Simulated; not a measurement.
**BFH3N (built from SMILES NBF): a barrier at many levels of theory**

Aim: the barrier and energy of one elementary step (H2–H4 formed, B1–H2 broken, N3–H4 broken) from LDA up to coupled cluster, on fixed structures, to see where each rung fails.

Program: an electronic-structure code, Gaussian basis. Level of theory: single points in def2-TZVPP on PBE0-D4/def2-TZVP structures. These are calculated values, not measurements.

Levels: SPW92, PBE-D4, BLYP-D4, r2SCAN-D4, B97M-V, PBE0-D4, B3LYP-D4, r2SCAN0-D4, BHLYP-D4, CAM-B3LYP-D4, wB97X-V, wB97M-V, B2PLYP, PBE-QIDH, RPA on PBE, Hartree-Fock, MP2, CCSD, CCSD(T). The reference is CCSD(T) at the basis limit, from triple and quadruple zeta. Zero-point energies come from PBE0-D4 vibrations.

Cores are frozen in the correlated methods. B3LYP uses VWN-RPA correlation. B2PLYP carries no dispersion term here.

43 further runs of the same task are left out: 1 that didn't finish, 42 set aside as unsound or not needed.

## (1) The three structures

Charge 0, multiplicity 1. The folders r, ts and p hold the start, the saddle and the end; their coordinates stand in the first inputs.

```csv
pair,r (Å),ts (Å),p (Å)
H2–H4,2.563,0.939,0.747
B1–H2,1.196,1.433,3.265
N3–H4,1.004,1.462,3.168
```

## (2) SPW92/def2-TZVPP

Contents of r/in.yaml:

```yaml
crystal:
  periodic: [false, false, false]
  atoms:
    - {symbol: B, position_ang: [0.505188, 0.283394, 0.320848]}
    - {symbol: H, position_ang: [1.654984, 0.021200, 0.119354]}
    - {symbol: N, position_ang: [-0.520793, -0.339375, -0.379203]}
    - {symbol: H, position_ang: [-0.348124, -1.034249, -1.082521]}
    - {symbol: F, position_ang: [0.201971, 1.201337, 1.245279]}
    - {symbol: H, position_ang: [-1.493226, -0.132209, -0.223856]}
basis:
  gaussian: {orbitals: def2-TZVPP}
hamiltonian: {xc: lda}
```

Contents of ts/in.yaml:

```yaml
crystal:
  periodic: [false, false, false]
  atoms:
    - {symbol: B, position_ang: [0.150019, 0.295329, 0.311740]}
    - {symbol: H, position_ang: [1.355163, -0.280469, -0.208500]}
    - {symbol: N, position_ang: [-0.812062, -0.308508, -0.364792]}
    - {symbol: H, position_ang: [0.590062, -0.637085, -0.618931]}
    - {symbol: F, position_ang: [0.532680, 1.163747, 1.226063]}
    - {symbol: H, position_ang: [-1.815861, -0.232914, -0.345679]}
basis:
  gaussian: {orbitals: def2-TZVPP}
hamiltonian: {xc: lda}
```

Contents of p/in.yaml:

```yaml
crystal:
  periodic: [false, false, false]
  atoms:
    - {symbol: B, position_ang: [-0.544871, 0.637987, 0.625965]}
    - {symbol: H, position_ang: [2.198772, -0.671944, -0.564677]}
    - {symbol: N, position_ang: [-1.412939, 0.053264, -0.027339]}
    - {symbol: H, position_ang: [1.517814, -0.865149, -0.803472]}
    - {symbol: F, position_ang: [0.366403, 1.249540, 1.309578]}
    - {symbol: H, position_ang: [-2.125180, -0.403599, -0.540156]}
basis:
  gaussian: {orbitals: def2-TZVPP}
hamiltonian: {xc: lda}
```

The same command starts each run, in its folder.

Command:

```
dft run in.yaml --threads 2 --pin off --events-out ev --progress --plain --max-ram 4352MiB
```

After this run come: PBE-D4/def2-TZVPP; BLYP-D4/def2-TZVPP; r2SCAN-D4/def2-TZVPP; B97M-V/def2-TZVPP; PBE0-D4/def2-TZVPP; B3LYP-D4/def2-TZVPP; r2SCAN0-D4/def2-TZVPP; BHLYP-D4/def2-TZVPP; CAM-B3LYP-D4/def2-TZVPP; wB97X-V/def2-TZVPP; wB97M-V/def2-TZVPP; B2PLYP/def2-TZVPP; PBE-QIDH/def2-TZVPP; RPA on PBE/def2-TZVPP; CCSD(T)/def2-TZVPP; MP2/def2-QZVPP; Vibrations of the start structure; Vibrations of the end structure.

**Question.** What will these runs give? Wanted: barrier, CCSD(T)/CBS; reverse barrier, CCSD(T)/CBS; step energy, CCSD(T)/CBS; barrier with zero-point energy; step energy with zero-point energy; imaginary mode at the saddle; largest T1 diagnostic.

As calculated:

| quantity | value |
| --- | --- |
| barrier, CCSD(T)/CBS | 343.2 kJ/mol |
| reverse barrier, CCSD(T)/CBS | 126.0 kJ/mol |
| step energy, CCSD(T)/CBS | +217.1 kJ/mol |
| barrier with zero-point energy | 319.8 kJ/mol |
| step energy with zero-point energy | +186.6 kJ/mol |
| imaginary mode at the saddle | 1301i cm⁻¹ |
| largest T1 diagnostic | 0.015 |

**Reading.** r2SCAN0-D4 is the best functional here (-0.4 kJ/mol from CCSD(T)/CBS); SPW92 is the worst (-47.9 kJ/mol). By rung, the mean size of the error is: LDA 47.9, GGA 30.7, meta-GGA 13.5, hybrid 10.0, range-separated hybrid 4.0, double hybrid 2.9 kJ/mol. PBE-D4 gives a barrier 36.1 kJ/mol too low, outside chemical accuracy (1 kcal/mol, 4.2 kJ/mol). Every functional without exact exchange puts the barrier too low, the usual mark of self-interaction error, which favours the spread-out density of a saddle. The barrier rises with the share of exact exchange, from BLYP-D4 through B3LYP-D4 to BHLYP-D4 (-25.3, -5.5, +23.5 kJ/mol). Hartree-Fock, with no correlation, is off by +65.6 kJ/mol. Zero-point motion lowers the barrier by 23.3 kJ/mol.

Time and hardware: 98 of the runs behind this (inputs of 2 to 6 atoms) took 0.05 to 24 s of wall time each (median 1 s), on 2 threads of Arm Neoverse V2. Of these: CCSD(T)/def2-QZVPP (2 atoms), 0.15 s; PBE0-D4/def2-TZVPP (5 runs, 2 to 6 atoms), 0.1 to 0.95 s each; CAM-B3LYP-D4/def2-TZVPP (5 runs, 2 to 6 atoms), 0.1 to 1.1 s each; wB97X-V/def2-TZVPP (5 runs, 2 to 6 atoms), 0.2 to 2.9 s each; MP2/def2-QZVPP (4 runs, 4 to 6 atoms), 1.9 to 4.4 s each; PBE0-D4/def2-TZVP vibrational analysis (5 runs, 2 to 6 atoms), 0.2 to 24 s each. The times give a sense of scale, and aren't a controlled comparison. The hosts were shared, so the times are rough. The program was a development build.
